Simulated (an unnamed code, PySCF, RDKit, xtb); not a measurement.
# Which structure has the formula C2H7NaSi?, part 2 of 3

Only the formula C2H7NaSi is given. Aim: find the structure of lowest free energy at 298.15 K, then its properties.

xtb, the unnamed code and PySCF; isolated molecules. The steps go on from the part before.

### 6 The relaxed candidates

```csv
label,spin,r2SCAN-D4/def2-SVP (kcal/mol),"B3LYP/6-31G*, relaxed (kcal/mol)",time
c476a,singlet,0.0,0.0,23 s
c278a,singlet,7.4,6.7,24 s
c894a,singlet,6.8,9.6,41 s
```

c476a: Bond lengths: C1–Si4 1.925 Å, C2–Si4 1.925 Å, Na3–Si4 2.785 Å, C1–H5 1.098 Å, C1–H6 1.097 Å, C1–H7 1.097 Å, Si4–H8 1.513 Å, C2–H9 1.097 Å, C2–H10 1.097 Å, C2–H11 1.098 Å. Some angles: C1–Si4–C2 106.2°, C1–Si4–Na3 115.5°, C2–Si4–Na3 115.5°, C1–Si4–H8 103.9°, C2–Si4–H8 103.9°, Na3–Si4–H8 110.6°, Si4–C1–H5 111.3°, Si4–C1–H6 111.3°, Si4–C1–H7 111.2°, Si4–C2–H9 111.2°.

c278a: Bond lengths: C1–C2 1.537 Å, C2–Si4 1.931 Å, Na3–Si4 2.766 Å, C1–H5 1.096 Å, C1–H6 1.100 Å, C1–H7 1.096 Å, C2–H8 1.099 Å, C2–H9 1.099 Å, Si4–H10 1.511 Å, Si4–H11 1.511 Å. Some angles: C1–C2–Si4 114.7°, C2–Si4–Na3 118.3°, C1–C2–H8 109.8°, C1–C2–H9 109.8°, Si4–C2–H8 108.2°, Si4–C2–H9 108.2°, C2–C1–H5 111.1°, C2–C1–H6 112.0°, C2–C1–H7 111.1°, C2–Si4–H10 104.8°.

c894a: Bond lengths: C2–Na3 2.310 Å, C1–Si4 1.908 Å, C2–Si4 1.842 Å, C1–H5 1.098 Å, C1–H6 1.097 Å, C1–H7 1.099 Å, Si4–H8 1.503 Å, Si4–H9 1.508 Å, C2–H10 1.098 Å, C2–H11 1.098 Å. Some angles: Na3–C2–Si4 109.7°, C1–Si4–C2 112.8°, Na3–C2–H10 106.0°, Na3–C2–H11 106.7°, Si4–C2–H10 112.6°, Si4–C2–H11 113.1°, C1–Si4–H8 107.1°, C1–Si4–H9 104.5°, C2–Si4–H8 109.9°, C2–Si4–H9 117.0°.

### 7 Vibrations and thermal terms

The lowest few in one piece go on as finalists. Harmonic vibrations at B3LYP/6-31G* test each finalist and give the zero-point energy and the thermal terms. The first, c476a:

Input file input.yaml:

```yaml
crystal:
  periodic: [false, false, false]
  atoms:
    - {symbol: C, position_ang: [-0.154797, -2.893969, 0.445362]}
    - {symbol: C, position_ang: [-1.098470, 0.033450, 0.569157]}
    - {symbol: Na, position_ang: [2.856822, -0.333007, 1.114370]}
    - {symbol: Si, position_ang: [0.386272, -1.085314, 0.071465]}
    - {symbol: H, position_ang: [-1.121943, -3.124893, -0.021262]}
    - {symbol: H, position_ang: [-0.256149, -3.064632, 1.524366]}
    - {symbol: H, position_ang: [0.579861, -3.614564, 0.065971]}
    - {symbol: H, position_ang: [0.403606, -1.015837, -1.439345]}
    - {symbol: H, position_ang: [-0.931422, 1.073654, 0.264217]}
    - {symbol: H, position_ang: [-1.253667, 0.029862, 1.655227]}
    - {symbol: H, position_ang: [-2.029990, -0.308012, 0.097870]}
basis:
  gaussian: {orbitals: 6-31G_st_-spherical.json}
hamiltonian: {xc: {name: B3LYP}}
scf: {lower_state_search: "off"}
phonons: {}
```

The basis set 6-31G* is read from a file made from the Basis Set Exchange's data (not shown).

On the command line:

```sh
$ dft run input.yaml --threads 1 --pin off --max-ram 2610MiB --events-out events.jsonl --progress --plain --runs-dir runs
```

The program printed, cut to the lines that bear on the results:

```text
Warning: RAYON_NUM_THREADS=1 ignored (pool sized by the plan → 1); use --threads N
Functional definition: B3LYP
  name "B3LYP"
[...]
900 factors; integrals over basis functions are off by at most 7.6e-4 eV
[...]
mean field -14482.22945398 eV, -532.2121160259 hartree, gradient 5.8e-6 eV, S^2 0.000000; 0 other end points of the search recorded, 0 dependent functions left out
[...]
Atom 10 at    -2.029990    -0.308012     0.097870 Å, force    -0.000140    -0.000100    -0.000167 eV/Å
Dipole moment:     0.998180     0.300715     0.497995 e Å
Vibrations: 92.23 124.87 170.23 170.28 195.59 255.54 610.04 613.69 618.45 668.29 739.61 870.10 893.74 911.37 1302.00 1311.03 1491.90 1497.79 1502.17 1504.82 2089.59 3024.93 3025.59 3094.24 3094.71 3105.48 3105.50 cm⁻¹, zero-point energy 2.236907 eV
Checks for a lower state left out: stability, starts, cluster_reference, orbital_swaps, neighbouring_geometries, increment
```

Wall time 3.2 min (1 thread of Arm Neoverse V2, shared host).

### 8 Thermal terms of the finalists

At 298.15 K and 1 atm, ideal gas, rigid rotor and harmonic oscillator:

```csv
label,SMILES,spin,point group,lowest mode (cm⁻¹),zero-point (kcal/mol),G − E (kcal/mol)
c476a,C[SiH](C)[Na],singlet,Cs,92,51.6,31.8
c278a,CC[SiH2][Na],singlet,Cs,65,51.3,31.7
c894a,C[SiH2][CH2][Na],singlet,C1,47,49.2,29.0
```

Chiral structures get −RT ln 2 for their mirror image.

### 9 Energies at the top level

Each finalist gets a single point at CCSD(T)/def2-SVP + MP2/def2-TZVPP - MP2/def2-SVP.

c476a, CCSD(T)/def2-SVP:

Changes to input.yaml since step 7:

```diff
@@ -15,5 +15,6 @@
 basis:
-  gaussian: {orbitals: 6-31G_st_-spherical.json}
-hamiltonian: {xc: {name: B3LYP}}
-scf: {lower_state_search: "off"}
-phonons: {}
+  gaussian:
+    orbitals: def2-SVP
+correlation:
+  method: ccsd_t
+  frozen_orbitals: {Si: 5, C: 1, Na: 1, H: 0}
```

On the command line:

```sh
$ dft run input.yaml --threads 1 --pin off --max-ram 2610MiB --events-out events.jsonl --progress --plain --runs-dir runs
```

The program printed, cut to the lines that bear on the results:

```text
Warning: RAYON_NUM_THREADS=1 ignored (pool sized by the plan → 1); use --threads N
Functional definition: HF
  name "HF"
[...]
961 factors; integrals over basis functions are off by at most 1.3e-3 eV
[...]
mean field -14432.34638651 eV, -530.3789471087 hartree, gradient 1.1e-6 eV, S^2 0.000000; 0 other end points of the search recorded, 0 dependent functions left out
8 core orbitals not correlated: weight in the atoms' cores, before any rotation towards them, 1.000 or more for the frozen orbitals, at most 0.000 for the correlated occupied ones
reference -14432.34638651 eV, -530.3789471087 hartree; 14, 14 occupied and 74, 74 virtual orbitals, 961 factors
second order -11.07820725 eV of doubles, -0.00000000 eV of singles
cycle   1  -12.05455918 eV  change   -9.8e-1 eV  update   7.9e-2
[...]
cycle  10  -12.46970751 eV  change    1.1e-5 eV  update   1.4e-5
perturbative correction -0.36786168 eV, -0.0135186674 hartree
Total energy: -14445.18395571 eV, -530.8507190749 hartree
```

Wall time 13 s (1 thread of Arm Neoverse V2, shared host).

### 10 c476a at MP2/def2-TZVPP

Changes to input.yaml since step 9:

```diff
@@ -16,5 +16,5 @@
   gaussian:
-    orbitals: def2-SVP
+    orbitals: def2-TZVPP
 correlation:
-  method: ccsd_t
+  method: mp2
   frozen_orbitals: {Si: 5, C: 1, Na: 1, H: 0}
```

On the command line:

```sh
$ dft run input.yaml --threads 1 --pin off --max-ram 2610MiB --events-out events.jsonl --progress --plain --runs-dir runs
```

The program printed, cut to the lines that bear on the results:

```text
Warning: RAYON_NUM_THREADS=1 ignored (pool sized by the plan → 1); use --threads N
Functional definition: HF
  name "HF"
[...]
1425 factors; integrals over basis functions are off by at most 1.2e-3 eV
[...]
mean field -14439.11914624 eV, -530.6278414377 hartree, gradient 5.2e-6 eV, S^2 0.000000; 0 other end points of the search recorded, 0 dependent functions left out
8 core orbitals not correlated: weight in the atoms' cores, before any rotation towards them, 1.000 or more for the frozen orbitals, at most 0.000 for the correlated occupied ones
reference -14439.11914624 eV, -530.6278414377 hartree; 14, 14 occupied and 212, 212 virtual orbitals, 1425 factors
second order -18.13819404 eV of doubles, -0.00000000 eV of singles
Total energy: -14457.25734028 eV, -531.2944077743 hartree
```

It took 9.6 s on 1 thread of Arm Neoverse V2, shared host.

### 11 c278a at CCSD(T)/def2-SVP

Input file input.yaml:

```yaml
basis:
  gaussian:
    orbitals: def2-SVP
crystal:
  periodic: [false, false, false]
  atoms:
    - {symbol: C, position_ang: [0.686257, -0.761789, -0.154260]}
    - {symbol: C, position_ang: [1.090114, 0.661225, 0.262613]}
    - {symbol: Na, position_ang: [0.174858, 4.497443, 1.207314]}
    - {symbol: Si, position_ang: [-0.383641, 1.893664, 0.457836]}
    - {symbol: H, position_ang: [0.009114, -1.212151, 0.581179]}
    - {symbol: H, position_ang: [1.558118, -1.424853, -0.252518]}
    - {symbol: H, position_ang: [0.162917, -0.758156, -1.117756]}
    - {symbol: H, position_ang: [1.792423, 1.080059, -0.472281]}
    - {symbol: H, position_ang: [1.639273, 0.629326, 1.214514]}
    - {symbol: H, position_ang: [-1.131772, 1.809553, -0.851915]}
    - {symbol: H, position_ang: [-1.339151, 1.204555, 1.403539]}
correlation:
  method: ccsd_t
  frozen_orbitals: {Si: 5, C: 1, Na: 1, H: 0}
```

On the command line:

```sh
$ dft run input.yaml --threads 1 --pin off --max-ram 2610MiB --events-out events.jsonl --progress --plain --runs-dir runs
```

The program printed, cut to the lines that bear on the results:

```text
Warning: RAYON_NUM_THREADS=1 ignored (pool sized by the plan → 1); use --threads N
Functional definition: HF
  name "HF"
[...]
959 factors; integrals over basis functions are off by at most 1.2e-3 eV
[...]
mean field -14432.09288697 eV, -530.3696311724 hartree, gradient 1.9e-6 eV, S^2 0.000000; 0 other end points of the search recorded, 0 dependent functions left out
8 core orbitals not correlated: weight in the atoms' cores, before any rotation towards them, 1.000 or more for the frozen orbitals, at most 0.000 for the correlated occupied ones
reference -14432.09288697 eV, -530.3696311724 hartree; 14, 14 occupied and 74, 74 virtual orbitals, 959 factors
second order -11.07075572 eV of doubles, -0.00000000 eV of singles
cycle   1  -12.06226511 eV  change   -9.9e-1 eV  update   8.0e-2
[...]
cycle  10  -12.49507593 eV  change    8.7e-6 eV  update   1.6e-5
perturbative correction -0.36820177 eV, -0.0135311655 hartree
Total energy: -14444.95616468 eV, -530.8423479089 hartree
```

It took 13 s on 1 thread of Arm Neoverse V2, shared host.

### 12 Putting it together

Energies in kcal/mol from c476a; G adds the thermal terms to the CCSD(T)/def2-SVP + MP2/def2-TZVPP - MP2/def2-SVP energy. The columns left of the relaxed level are at the tight-binding geometries.

```csv
label,SMILES,spin,GFN2-xTB,HF/STO-3G,r2SCAN-D4/def2-SVP,B3LYP/6-31G*,HF/def2-SVP,MP2/def2-SVP,CCSD(T)/def2-SVP + MP2/def2-TZVPP - MP2/def2-SVP,G,share at equilibrium,T1
c476a,C[SiH](C)[Na],singlet,0.0,0.0,0.0,0.0,0.0,0.0,0.0,0.0,99.4 %,0.009
c894a,C[SiH2][CH2][Na],singlet,12.1,11.9,6.8,9.6,8.0,6.5,5.9,3.1,0.6 %,0.012
c278a,CC[SiH2][Na],singlet,-1.7,10.9,7.4,6.7,5.8,6.0,8.1,7.9,< 0.1 %,0.009
```

Lowest found: c476a, `C[SiH](C)[Na]`, a singlet of point group Cs. Bond lengths: C1–Si4 1.925 Å, C2–Si4 1.925 Å, Na3–Si4 2.785 Å, C1–H5 1.098 Å, C1–H6 1.097 Å, C1–H7 1.097 Å, Si4–H8 1.513 Å, C2–H9 1.097 Å, C2–H10 1.097 Å, C2–H11 1.098 Å. Some angles: C1–Si4–C2 106.2°, C1–Si4–Na3 115.5°, C2–Si4–Na3 115.5°, C1–Si4–H8 103.9°, C2–Si4–H8 103.9°, Na3–Si4–H8 110.6°, Si4–C1–H5 111.3°, Si4–C1–H6 111.3°, Si4–C1–H7 111.2°, Si4–C2–H9 111.2°.

```xyz
11

C    -0.1548   -2.8940    0.4454
C    -1.0985    0.0335    0.5692
Na    2.8568   -0.3330    1.1144
Si    0.3863   -1.0853    0.0715
H    -1.1219   -3.1249   -0.0213
H    -0.2561   -3.0646    1.5244
H     0.5799   -3.6146    0.0660
H     0.4036   -1.0158   -1.4393
H    -0.9314    1.0737    0.2642
H    -1.2537    0.0299    1.6552
H    -2.0300   -0.3080    0.0979
```

### 13 Density, orbitals and dipole (PBE0/def2-TZVPD)

Input file input.yaml:

```yaml
crystal:
  periodic: [false, false, false]
  atoms:
    - symbol: C
      position_ang: [-0.154797, -2.893969, 0.445362]
    - symbol: C
      position_ang: [-1.098470, 0.033450, 0.569157]
    - symbol: Na
      position_ang: [2.856822, -0.333007, 1.114370]
    - symbol: Si
      position_ang: [0.386272, -1.085314, 0.071465]
    - symbol: H
      position_ang: [-1.121943, -3.124893, -0.021262]
    - symbol: H
      position_ang: [-0.256149, -3.064632, 1.524366]
    - symbol: H
      position_ang: [0.579861, -3.614564, 0.065971]
    - symbol: H
      position_ang: [0.403606, -1.015837, -1.439345]
    - symbol: H
      position_ang: [-0.931422, 1.073654, 0.264217]
    - symbol: H
      position_ang: [-1.253667, 0.029862, 1.655227]
    - symbol: H
      position_ang: [-2.029990, -0.308012, 0.097870]
basis:
  gaussian: {orbitals: def2-TZVPD}
hamiltonian: {xc: {name: PBE0}}
output: {forces: true, orbitals: {seedname: orbitals}}
```

On the command line:

```sh
$ dft run input.yaml --threads 1 --pin off --max-ram 2610MiB --events-out events.jsonl --progress --plain --runs-dir runs
```

The program printed, cut to the lines that bear on the results:

```text
Warning: RAYON_NUM_THREADS=1 ignored (pool sized by the plan → 1); use --threads N
Functional definition: PBE0
  name "PBE0"
[...]
1331 factors; their error is unknown
[...]
mean field -14474.32229199 eV, -531.9215331826 hartree, gradient 2.3e-5 eV, S^2 0.000000; 0 other end points of the search recorded, 0 dependent functions left out
[...]
reference -14474.32234732 eV, -531.9215352160 hartree; 22, 22 occupied and 193, 193 virtual orbitals, 1331 factors
[...]
Atom 6 at     0.579861    -3.614564     0.065971 Å, force    -0.060083     0.095887     0.032215 eV/Å
Atom 7 at     0.403606    -1.015837    -1.439345 Å, force    -0.033086    -0.011917     0.029558 eV/Å
Atom 8 at    -0.931422     1.073654     0.264217 Å, force     0.007918    -0.115059     0.023300 eV/Å
Atom 9 at    -1.253667     0.029862     1.655227 Å, force     0.039413    -0.012471    -0.111758 eV/Å
Atom 10 at    -2.029990    -0.308012     0.097870 Å, force     0.090939     0.024972     0.036891 eV/Å
Dipole moment:     1.152534     0.348564     0.543140 e Å
```

Wall time 15 s (1 thread of Arm Neoverse V2, shared host); peak memory 0.54 GiB.

### 14 Frequencies after a tight-binding relaxation (GFN2-xTB)

Input file start.xyz:

```xyz
11
c476a
C     -0.154797    -2.893969     0.445362
C     -1.098470     0.033450     0.569157
Na     2.856822    -0.333007     1.114370
Si     0.386272    -1.085314     0.071465
H     -1.121943    -3.124893    -0.021262
H     -0.256149    -3.064632     1.524366
H      0.579861    -3.614564     0.065971
H      0.403606    -1.015837    -1.439345
H     -0.931422     1.073654     0.264217
H     -1.253667     0.029862     1.655227
H     -2.029990    -0.308012     0.097870
```

On the command line:

```sh
$ xtb start.xyz --gfn 2 --ohess tight
```

The program printed, cut to the lines that bear on the results:

```text
[...]
         ::                     SUMMARY                     ::
         :::::::::::::::::::::::::::::::::::::::::::::::::::::
         :: total energy              -9.758214730306 Eh    ::
         :: gradient norm              0.000063632205 Eh/a0 ::
         :: HOMO-LUMO gap              1.865520071887 eV    ::
         ::.................................................::
         :: SCC energy                -9.892318719281 Eh    ::
         :: -> isotropic ES            0.035259800404 Eh    ::
         :: -> anisotropic ES          0.000494682508 Eh    ::
         :: -> anisotropic XC          0.000383573641 Eh    ::
         :: -> dispersion             -0.005672606614 Eh    ::
         :: repulsion energy           0.134103988975 Eh    ::
         :: add. restraining           0.000000000000 Eh    ::
         :: total charge               0.000000000000 e     ::
         :::::::::::::::::::::::::::::::::::::::::::::::::::::
[...]
          | TOTAL ENERGY               -9.758214730307 Eh   |
          | TOTAL ENTHALPY             -9.668650229628 Eh   |
          | TOTAL FREE ENERGY          -9.709333199086 Eh   |
          | GRADIENT NORM               0.000063625253 Eh/α |
[...]
```

### 15 Electronic excitations (TD-PBE0/def2-SVPD)

An in-house driver calls PySCF's response routines at TD-PBE0/def2-SVPD; it has no typed input.

The program printed:

```text
coarse grid: 9760 points
cycle   1  E = -531.5559304384  dE = -1.169e-01  |g| = 4.408e-01  |ddm| = 3.653e+00
cycle   2  E = -531.5016295000  dE =  5.430e-02  |g| = 6.000e-01  |ddm| = 1.668e+00
cycle   3  E = -531.6222501348  dE = -1.206e-01  |g| = 3.500e-02  |ddm| = 9.621e-01
cycle   4  E = -531.6226592876  dE = -4.092e-04  |g| = 1.859e-02  |ddm| = 1.424e-01
cycle   5  E = -531.6227846464  dE = -1.254e-04  |g| = 2.448e-03  |ddm| = 4.454e-02
cycle   6  E = -531.6227870115  dE = -2.365e-06  |g| = 7.791e-04  |ddm| = 7.652e-03
final grid: 83264 points
cycle   7  E = -531.6804605785  dE = -1.204e-05  |g| = 6.093e-03  |ddm| = 4.930e-02
cycle   8  E = -531.6804542262  dE =  6.352e-06  |g| = 7.694e-03  |ddm| = 1.497e-02
cycle   9  E = -531.6804707293  dE = -1.650e-05  |g| = 2.154e-04  |ddm| = 8.505e-03
cycle  10  E = -531.6804707454  dE = -1.610e-08  |g| = 7.848e-05  |ddm| = 6.661e-04
cycle  11  E = -531.6804707477  dE = -2.349e-09  |g| = 1.787e-05  |ddm| = 2.185e-04
cycle  12  E = -531.6804707479  dE = -1.435e-10  |g| = 3.161e-06  |ddm| = 4.872e-05
converged SCF energy = -531.6804707479

Static polarisability (au): isotropic 115.224, principal 88.161 99.792 157.719

Singlet excitations
state   eV       nm        f      main configurations
  1   2.8068    441.7   0.34865   H->L 0.99
  2   3.5277    351.5   0.17440   H->L+1 0.99
  3   3.5648    347.8   0.16114   H->L+2 0.99
  4   4.3410    285.6   0.02141   H->L+3 0.95
  5   5.3020    233.8   0.07722   H->L+4 0.91
  6   5.3151    233.3   0.00919   H-1->L 0.96
  7   5.3404    232.2   0.00761   H-2->L 0.92
  8   5.4674    226.8   0.01880   H->L+6 0.64, H->L+7 0.31

Triplet excitations (Tamm-Dancoff, eV): 1.8183 3.0880 3.1302
```

The roots found:

```csv
excited state,energy (eV),strength
1,2.807,0.3487
2,3.528,0.1744
3,3.565,0.1611
4,4.341,0.0214
5,5.302,0.0772
6,5.315,0.0092
7,5.340,0.0076
8,5.467,0.0188
```

(Part 2 of 3 ends here.)
